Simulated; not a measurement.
**TmH: from a guess to a relaxed structure**

Where does this trial cell of TmH go when cell and atoms are let free?

Method: DFT PBE, scalar-relativistic, plane waves, PAW; 4f electrons in the core of a trivalent norm-conserving potential.

### Step 1. The starting structure

Symmetry: Pm-3m, No. 221, cubic system. Conventional cell: a = 3.299 Å, b = 3.299 Å, c = 3.299 Å, α = 90.00°, β = 90.00°, γ = 90.00°. Around Tm (site symmetry m-3m) lie 8 H at 2.86 Å. H (site symmetry m-3m) is surrounded by 8 Tm at 2.86 Å.

Coordinates:

```
Tm H
1.0
     3.29887    0.00000    0.00000
     0.00000    3.29887    0.00000
     0.00000    0.00000    3.29887
Tm H
1 1
Cartesian
  1.6494 1.6494 1.6494
  0.0000 0.0000 0.0000
```

The cell is invented: species swapped into a database cell of YbAg (Pm-3m, No. 221), with Tm on the Yb sites and H on the Ag sites. Lengths come from tabulated atomic sizes and are only a guess.

### Step 2. The guess as it stands, on a coarse mesh

Contents of input.yaml:

```yaml
crystal:
  lattice:
    - [3.29886676, 0.0, 0.0]
    - [0.0, 3.29886676, 0.0]
    - [0.0, 0.0, 3.29886676]
  atoms:
    - { symbol: Tm, position: [0.5, 0.5, 0.5] }
    - { symbol: H, position: [0.0, 0.0, 0.0] }
basis:
  ecutwfc: 690
kpoints:
  mp_grid: { grid: [6, 6, 6] }
hamiltonian:
  xc: pbe
  pseudopotentials:
    kind: paw
    paw: { Tm: "pseudopotentials/pbe/nc/lanthanide_3plus/Tm.nc.paw" }
scf:
  occupations: { method: gaussian, width: 0.1 }
  lower_state_search: "off"
output:
  forces: true
  stress: true
  eigenvalues: true
```

Command:

```console
$ dft run input.yaml --threads 1 --pin off --max-ram 2560MiB --backend cpu --events-out ev --progress --plain --runs-dir out
```

Output, cut to the lines that bear on the results:

```text
Warning: RAYON_NUM_THREADS=1 ignored (pool sized by the plan → 1); use --threads N
Tm: read from a norm-conserving record beside PAW files; such a site has no one-centre terms, and under a hybrid no exact exchange with its core (scaled_semilocal), whatever hamiltonian.pseudopotentials.frozen_core_exchange says
[...]
Pseudopotentials: kind: paw
Pseudopotential: Tm, nc, valence charge 11, recommended cutoff 680.284656 eV (normal), <dir>
Pseudopotential: H, paw, valence charge 1, recommended cutoff 420 eV (normal), H.paw
Functional definition: PBE
[...]
Crystal: 2 atoms, lattice volume = 35.900 Å³
Basis set: ecut = 690 eV, 1419 PW (Γ), exchange–correlation on 60×60×60 points (8 copies of the dense FFT grid, shifted against one another)
Bands: 10, of which v1, the nominal top of the filled ones, is band 6 counted from 1 (5 counted from 0)
Symmetry: 48 space group operations
Space group: Pm-3m (ITA 221), of the structure as read, at distance tolerance 3.3e-5 Å
k-points: 20 of 216
[...]
SCF iter   1: F=—  HF=-1263.158198 eV  |F-HF|=—  |Δ(HF+E_count)|=         —  Δρ=2.20e-2  dr2=3.04e-1  ethr=3.10e-3  ⟨swp⟩=5.0  Hψ=1111  notcnv=0
[...]
SCF iter   7: F=-1263.055998 eV  HF=-1263.055998 eV  |F-HF|=7.13e-9  |Δ(HF+E_count)|=   7.13e-8  Δρ=5.66e-6  dr2=8.84e-9  ethr=8.33e-10  ⟨swp⟩=4.0  Hψ=643  notcnv=0
[...]
SCF converged after 7 iterations
Free energy (F): -1263.055998 eV
[...]
E sigma→0 (E₀):  -1263.053413 eV
Entropy (-TS):   -0.005171 eV (-2.586 meV/atom)
Fermi energy:    8.762625 eV
[...]
--- Forces (eV/Å), atoms counted from 1 ---
  atom   1  Tm     0.00000000    -0.00000000    -0.00000000
  atom   2  H     -0.00000000     0.00000000    -0.00000000
[...]
--- Stress (GPa, compression-positive) ---
       -5.829591       0.000000       0.000000
        0.000000      -5.829591       0.000000
        0.000000       0.000000      -5.829591
  P = ⅓ Tr σ = -5.8296 GPa (-58.296 kbar)
--- Band table (eV; the first three rows and the last of 20) ---
  k-point 0: bands = ["-44.3227", "-16.8775", "-16.8775", "-16.8775", "1.5601", "8.3115", "8.3115", "13.1678", "14.3093", "14.3093"]
[...]
```

It took 3.2 s on 1 thread of AMD EPYC (Zen 3), shared host; peak memory 0.28 GiB.

The probe gives pressure -5.8 GPa, largest force 0.00 eV/Å, gap on this mesh none (metal). A cheap, loose relaxation comes first.

### Step 3. Rough relaxation on the coarse mesh

Changes to input.yaml since step 2:

```diff
@@ -24 +24,6 @@
   eigenvalues: true
+relax:
+  adjacent_minimum: "off"
+  f_tol: 0.04
+  max_steps: 70
+  cell: { stress_tol: 0.4 }
```

Command:

```console
$ dft run input.yaml --threads 1 --pin off --max-ram 2560MiB --backend cpu --events-out ev --progress --plain --runs-dir out
```

Output, cut to the lines that bear on the results:

```text
Warning: RAYON_NUM_THREADS=1 ignored (pool sized by the plan → 1); use --threads N
Tm: read from a norm-conserving record beside PAW files; such a site has no one-centre terms, and under a hybrid no exact exchange with its core (scaled_semilocal), whatever hamiltonian.pseudopotentials.frozen_core_exchange says
[...]
Pseudopotentials: kind: paw
Pseudopotential: Tm, nc, valence charge 11, recommended cutoff 680.284656 eV (normal), <dir>
Pseudopotential: H, paw, valence charge 1, recommended cutoff 420 eV (normal), H.paw
Functional definition: PBE
[...]
Crystal: 2 atoms, lattice volume = 35.900 Å³
Basis set: ecut = 690 eV, 1419 PW (Γ), exchange–correlation on 60×60×60 points (8 copies of the dense FFT grid, shifted against one another)
Bands: 10, of which v1, the nominal top of the filled ones, is band 6 counted from 1 (5 counted from 0)
Symmetry: 48 space group operations
[...]
  atom   2  H     -0.00000000     0.00000000     0.00000000
[...]
--- Stress (GPa, compression-positive) ---
        0.122593       0.000000       0.000000
        0.000000       0.122593      -0.000000
        0.000000      -0.000000       0.122593
  P = ⅓ Tr σ = 0.1226 GPa (1.226 kbar)
--- Band table (eV; the first three rows and the last of 20) ---
  k-point 0: bands = ["-42.1813", "-14.6547", "-14.6547", "-14.6547", "2.6763", "9.8649", "9.8649", "16.0886", "16.9944", "16.9944"]
[...]
--- Relaxed structure (2 steps of the walk, 2 accepted, 1 SCFs on fresh bases) ---
  F+E_penalty+E_count = -1263.15370099 eV   max|allowed force component| = 8.053e-31 eV/Å   (the final SCF, on the basis selected at the relaxed cell)
  cell:  # Å, volume = 30.8341 Å³
    - [3.1357653958486615, 1.0111132208032988e-33, 0.0]
    - [1.0111132208032988e-33, 3.1357653958486615, 2.5679065925163143e-34]
    - [0.0, 0.0, 3.1357653958486615]
  atoms:
    - { symbol: Tm, position: [0.5, 0.5, 0.5] }
    - { symbol: H, position: [1.6298186071877099e-34, -9.730260341421376e-36, -9.730260341419164e-36] }
```

It took 6.7 s on 1 thread of AMD EPYC (Zen 3), shared host; peak memory 0.3 GiB.

The steps of the relaxation:

```csv
step,energy from step 1 (eV/cell),largest force component (eV/Å),pressure (GPa),volume (Å³)
1,0.0000,0.0000,-5.83,35.90
2,-0.1023,0.0000,0.39,30.83
3,-0.0977,0.0000,0.12,30.83
```

Step 1 is the start. Step 3 repeats the geometry before it on a plane-wave basis chosen anew for that cell, so its energy need not be comparable with the rows above.

|  | before | after | change |
| --- | --- | --- | --- |
| a (Å) | 3.299 | 3.136 | -4.9 % |
| b (Å) | 3.299 | 3.136 | -4.9 % |
| c (Å) | 3.299 | 3.136 | -4.9 % |
| volume (Å³/atom) | 17.95 | 15.42 | -14.1 % |
| shortest distance (Å) | 2.857 | 2.716 | -4.9 % |
| space group (0.01 Å) | Pm-3m | Pm-3m | same |

The run keeps the 48 symmetry operations of the start, so it could not have lowered the symmetry.

### Step 4. Final relaxation

The end of the coarse run is made exact in the group found at a tolerance of 0.06 Å and reduced to its primitive cell.

Contents of input.yaml:

```yaml
crystal:
  lattice:
    - [3.1357653958, 0.0, 0.0]
    - [0.0, 3.1357653958, 0.0]
    - [0.0, 0.0, 3.1357653958]
  atoms:
    - { symbol: Tm, position: [0.5, 0.5, 0.5] }
    - { symbol: H, position: [0.0, 0.0, 0.0] }
basis:
  ecutwfc: 690
kpoints:
  mp_grid: { grid: [18, 18, 18] }
hamiltonian:
  xc: pbe
  pseudopotentials:
    kind: paw
    paw: { Tm: "pseudopotentials/pbe/nc/lanthanide_3plus/Tm.nc.paw" }
scf:
  occupations: { method: gaussian, width: 0.1 }
output:
  forces: true
  stress: true
  eigenvalues: true
relax:
  adjacent_minimum: "off"
  f_tol: 0.01
  max_steps: 80
  cell: { stress_tol: 0.05 }
```

Command:

```console
$ dft run input.yaml --threads 1 --pin off --max-ram 2560MiB --backend cpu --events-out ev --progress --plain --runs-dir out
```

Output, cut to the lines that bear on the results:

```text
Warning: RAYON_NUM_THREADS=1 ignored (pool sized by the plan → 1); use --threads N
Tm: read from a norm-conserving record beside PAW files; such a site has no one-centre terms, and under a hybrid no exact exchange with its core (scaled_semilocal), whatever hamiltonian.pseudopotentials.frozen_core_exchange says
[...]
Pseudopotentials: kind: paw
Pseudopotential: Tm, nc, valence charge 11, recommended cutoff 680.284656 eV (normal), <dir>
Pseudopotential: H, paw, valence charge 1, recommended cutoff 420 eV (normal), H.paw
Functional definition: PBE
[...]
Crystal: 2 atoms, lattice volume = 30.834 Å³
Basis set: ecut = 690 eV, 1309 PW (Γ), exchange–correlation on 54×54×54 points (8 copies of the dense FFT grid, shifted against one another)
Bands: 10, of which v1, the nominal top of the filled ones, is band 6 counted from 1 (5 counted from 0)
Symmetry: 48 space group operations
[...]
  atom   2  H      0.00000000     0.00000000     0.00000000
[...]
--- Stress (GPa, compression-positive) ---
       -0.045377      -0.000000      -0.000000
       -0.000000      -0.045377       0.000000
       -0.000000       0.000000      -0.045377
  P = ⅓ Tr σ = -0.0454 GPa (-0.454 kbar)
--- Band table (eV; the first three rows and the last of 220) ---
  k-point 0: bands = ["-41.9278", "-14.3929", "-14.3929", "-14.3929", "2.7765", "10.0334", "10.0334", "16.3492", "17.2881", "17.2881"]
[...]
--- Relaxed structure (3 steps of the walk, 3 accepted, 1 SCFs on fresh bases) ---
  F+E_penalty+E_count = -1263.16444153 eV   max|allowed force component| = 3.681e-30 eV/Å   (the final SCF, on the basis selected at the relaxed cell)
  cell:  # Å, volume = 30.4238 Å³
    - [3.121795804276891, -9.62964972193618e-35, -1.2839532962581572e-34]
    - [-9.62964972193618e-35, 3.121795804276891, -9.62964972193618e-35]
    - [0.0, -6.419766481290786e-35, 3.121795804276891]
  atoms:
    - { symbol: Tm, position: [0.5, 0.5, 0.5] }
    - { symbol: H, position: [-3.838636069131972e-36, -3.19886339076487e-37, 0.0] }
```

It took 57 s on 1 thread of AMD EPYC (Zen 3), shared host; peak memory 0.43 GiB.

Step by step:

| step | E - E(step 1) (eV/cell) | largest force component (eV/Å) | pressure (GPa) | volume (Å³) |
| --- | --- | --- | --- | --- |
| 1 | 0.0000 | 0.0000 | -0.72 | 30.83 |
| 2 | -0.0019 | 0.0000 | 0.41 | 30.19 |
| 3 | -0.0018 | 0.0000 | 0.00 | 30.42 |
| 4 | -0.0010 | 0.0000 | -0.05 | 30.42 |

Step 1 is the start. Step 4 repeats the geometry before it on a plane-wave basis chosen anew for that cell, so its energy need not be comparable with the rows above.

|  | before | after | change |
| --- | --- | --- | --- |
| a (Å) | 3.136 | 3.122 | -0.4 % |
| b (Å) | 3.136 | 3.122 | -0.4 % |
| c (Å) | 3.136 | 3.122 | -0.4 % |
| volume (Å³/atom) | 15.42 | 15.21 | -1.3 % |
| shortest distance (Å) | 2.716 | 2.704 | -0.4 % |
| space group (0.01 Å) | Pm-3m | Pm-3m | same |

The run keeps the 48 symmetry operations of the start, so it could not have lowered the symmetry.

### Step 5. A run with other settings

Contents of input.yaml:

```yaml
crystal:
  lattice:
    - [3.1217958043, 0.0, 0.0]
    - [0.0, 3.1217958043, 0.0]
    - [0.0, 0.0, 3.1217958043]
  atoms:
    - { symbol: Tm, position: [0.5, 0.5, 0.5] }
    - { symbol: H, position: [0.0, 0.0, 0.0] }
basis:
  ecutwfc: 690
kpoints:
  mp_grid: { grid: [18, 18, 18] }
hamiltonian:
  xc: pbe
  pseudopotentials:
    kind: paw
    paw: { Tm: "pseudopotentials/pbe/nc/lanthanide_3plus/Tm.nc.paw" }
scf:
  occupations: { method: gaussian, width: 0.1 }
  max_iter: 5
output:
  forces: true
  eigenvalues: true
  stress: true
```

Command:

```console
$ dft run input.yaml --threads 1 --pin off --max-ram 2560MiB --backend cpu --events-out ev --progress --plain --runs-dir out
```

Output:

```text
Warning: RAYON_NUM_THREADS=1 ignored (pool sized by the plan → 1); use --threads N
Tm: read from a norm-conserving record beside PAW files; such a site has no one-centre terms, and under a hybrid no exact exchange with its core (scaled_semilocal), whatever hamiltonian.pseudopotentials.frozen_core_exchange says
Engine: dft, x86_64-unknown-linux-gnu
Pseudopotentials: kind: paw
Pseudopotential: Tm, nc, valence charge 11, recommended cutoff 680.284656 eV (normal), <dir>
Pseudopotential: H, paw, valence charge 1, recommended cutoff 420 eV (normal), H.paw
Functional definition: PBE
  parameter kappa = 0.804
  parameter beta = 0.06672455060314922
  exchange = pbe_x(kappa = kappa, mu = beta*pi^2/3)
  correlation = pbe_c(beta = beta)
Crystal: 2 atoms, lattice volume = 30.424 Å³
Basis set: ecut = 690 eV, 1237 PW (Γ), exchange–correlation on 54×54×54 points (8 copies of the dense FFT grid, shifted against one another)
Bands: 10, of which v1, the nominal top of the filled ones, is band 6 counted from 1 (5 counted from 0)
Symmetry: 48 space group operations
Space group: Pm-3m (ITA 221), of the structure as read, at distance tolerance 3.1e-5 Å
k-points: 220 of 5832
Non-local potential: Tm, projectors of the file, l = 0: 2, l = 1: 2, l = 2: 2, l = 3: 1
Non-local potential: H, projectors of the file, l = 0: 2, l = 1: 1
PAW form: soft (Blöchl's): semilocal exchange-correlation on the pseudo side does not see the compensation charge
PAW one-centre angular grid: H, 110 points (default); XC on 64 Gauss nodes
Initial density: superposition of atomic densities (chi_scale 0.1, normalization cell, long waves kept (reshape's long-wave potential 0.00 eV rms))
Initial wavefunctions: pseudopotential atomic-orbital guess
Functional: x = pbe(κ = 0.804, μ = 0.2195149727645171), c = pbe(β = 0.06672455060314922)
SCF iter   1: F=—  HF=-1263.230803 eV  |F-HF|=—  |Δ(HF+E_count)|=         —  Δρ=2.34e-2  dr2=2.11e-1  ethr=3.10e-3  ⟨swp⟩=5.0  Hψ=12276  notcnv=0
preconditioner: auto → none  [metal: Δε(μ)=0.017 eV  Ē_g=6.292 eV  σ=0.100 eV  W_gap=0.09  n_scr=6 (ndim 8)  ℏωp=13.5 eV  f_vac=0.000  D(μ)=1.90/eV (n_scr^D=18)  sad-step TF]
SCF iter   2: F=—  HF=-1263.180181 eV  |F-HF|=—  |Δ(HF+E_count)|=   5.06e-2  Δρ=1.25e-2  dr2=6.11e-2  ethr=1.76e-3  ⟨swp⟩=1.3  Hψ=4037  notcnv=0
SCF iter   3: F=—  HF=-1263.164226 eV  |F-HF|=—  |Δ(HF+E_count)|=   1.60e-2  Δρ=1.68e-3  dr2=3.19e-4  ethr=5.09e-4  ⟨swp⟩=3.1  Hψ=15563  notcnv=0
SCF iter   4: F=—  HF=-1263.164448 eV  |F-HF|=—  |Δ(HF+E_count)|=   2.22e-4  Δρ=2.29e-4  dr2=1.38e-5  ethr=2.66e-6  ⟨swp⟩=2.2  Hψ=11149  notcnv=0
SCF iter   5: F=—  HF=-1263.164442 eV  |F-HF|=—  |Δ(HF+E_count)|=   6.42e-6  Δρ=3.16e-5  dr2=1.78e-7  ethr=1.15e-7  ⟨swp⟩=2.0  Hψ=9780  notcnv=0
Error: did not converge after 5 iterations: dr2 = 1.78e-7 (threshold 1.00e-7), under the density mixer `msr1`, which `scf.mixing.algorithm: auto` chose by the deck's other keys (type `scf.mixing.algorithm: msr1` to keep it); raise `scf.max_iter`, which need not help a stalled SCF, or adjust the mixing (`scf.mixing`) or, under a smearing, its width (`scf.occupations.width`, in either direction: another width is another result); this SCF holds its density and magnetisation to the symmetry operations that it keeps, and cannot end on a state that breaks one of them: if the state sought breaks one, re-run with `crystal.symmetry.detect: false`, without `crystal.symmetry.time_reversal: true`, on a non-collinear deck whose state breaks time reversal, with `crystal.symmetry.time_reversal: false` beside it (there exact exchange or a DFT+U term alone can polarise the run; a magnetic state wants starting moments), where the deck allows it (that run may end on another state, and need not converge either); this run sums exchange and correlation on more points than the dense box has (`basis.xc_grid`), where a deck that converges on the dense box may not converge: try another level (where the key is left out runs that use forces, runs that use the stress, dielectric runs by a finite field, finite-displacement phonons, runs of phonons.displacement_patterns under a GGA or a meta-GGA, phonons by method: dfpt, dielectric runs by the response, runs on support functions, runs on PAW files under a meta-GGA or a hybrid on one, runs at kind: all_electron or under a hybrid on a GGA, runs under a text's formulas of a gradient, and runs on PAW files that evaluate rPW86 or Becke's exchange or LYP's correlation can take a finer level, which can go by the root key accuracy; a number is taken as typed), or, where it is served, `1`, the dense box, on which forces and the stress change with where the atoms sit on the grid; a lower level also moves a field's Born charges, by the response (dielectric, § Limitations, in the input reference) or by a finite field; under a meta-GGA, try another mixer (`scf.mixing.algorithm: anderson` or `broyden`); mind that the stability of the state on which such a run converges can go unchecked at the default of `scf.lower_state_search`; see `basis.xc_grid`, Limitations — the other mixer that `auto` picks from is left to try (`scf.mixing.algorithm: broyden`); it can need more iterations, either can converge an SCF that the other leaves open, and the two can end on different states; the input reference at `scf.mixing.algorithm` says more, and from which start to try it
```

It took 16 s on 1 thread of AMD EPYC (Zen 3), shared host; peak memory 0.36 GiB.

Residual by cycle in both runs. The quantity is the density residual dr2, in eV.

| cycle | this run | step 4 |
| --- | --- | --- |
| 1 | 0.211 | 0.215 |
| 2 | 0.0611 | 0.0624 |
| 3 | 3.2e-4 | 3.3e-4 |
| 4 | 1.4e-5 | 9.2e-6 |
| 5 | 1.8e-7 | 9.5e-8 |
| 6 | - | 6.0e-10 |

### Step 6. Diagnosis

After 5 cycles the loop was ended unconverged. The density residual dr2 fell from 0.211 to 1.8e-7 eV (threshold 1.0e-7) and was still falling. Its numbers are not properties of the system.

The suspect setting: scf.max_iter is 5. The cap on SCF cycles is too low for this system: the loop was cut off before the input and output densities agreed.

The cure: delete scf.max_iter (the default then holds).

### Step 7. Summary of results

```
                                                              quantity                                                                      value
                                symmetry at the end (tolerance 0.05 Å)                                                space group Pm-3m (No. 221)
                                                     conventional cell  a = 3.122 Å, b = 3.122 Å, c = 3.122 Å, α = 90.00°, β = 90.00°, γ = 90.00°
                                                                volume                                                              15.21 Å³/atom
energy over the elements (uncorrected; H, N, O, F and Cl as molecules)                                                              +0.28 eV/atom
                                                       gap on the mesh                                                               none (metal)
```

**Reading.** The space group Pm-3m (No. 221) is kept, and the volume per atom shrinks by 15.3 % from the first guess. With a positive formation energy it can't be a ground state. No finished test with a distortion of lower symmetry is shown, so the end may be a saddle point. The runs treat Tm without spin-orbit coupling. The lanthanide's 4f electrons sit in the core of its potential, so it is trivalent by construction and shows no f bands or moments.

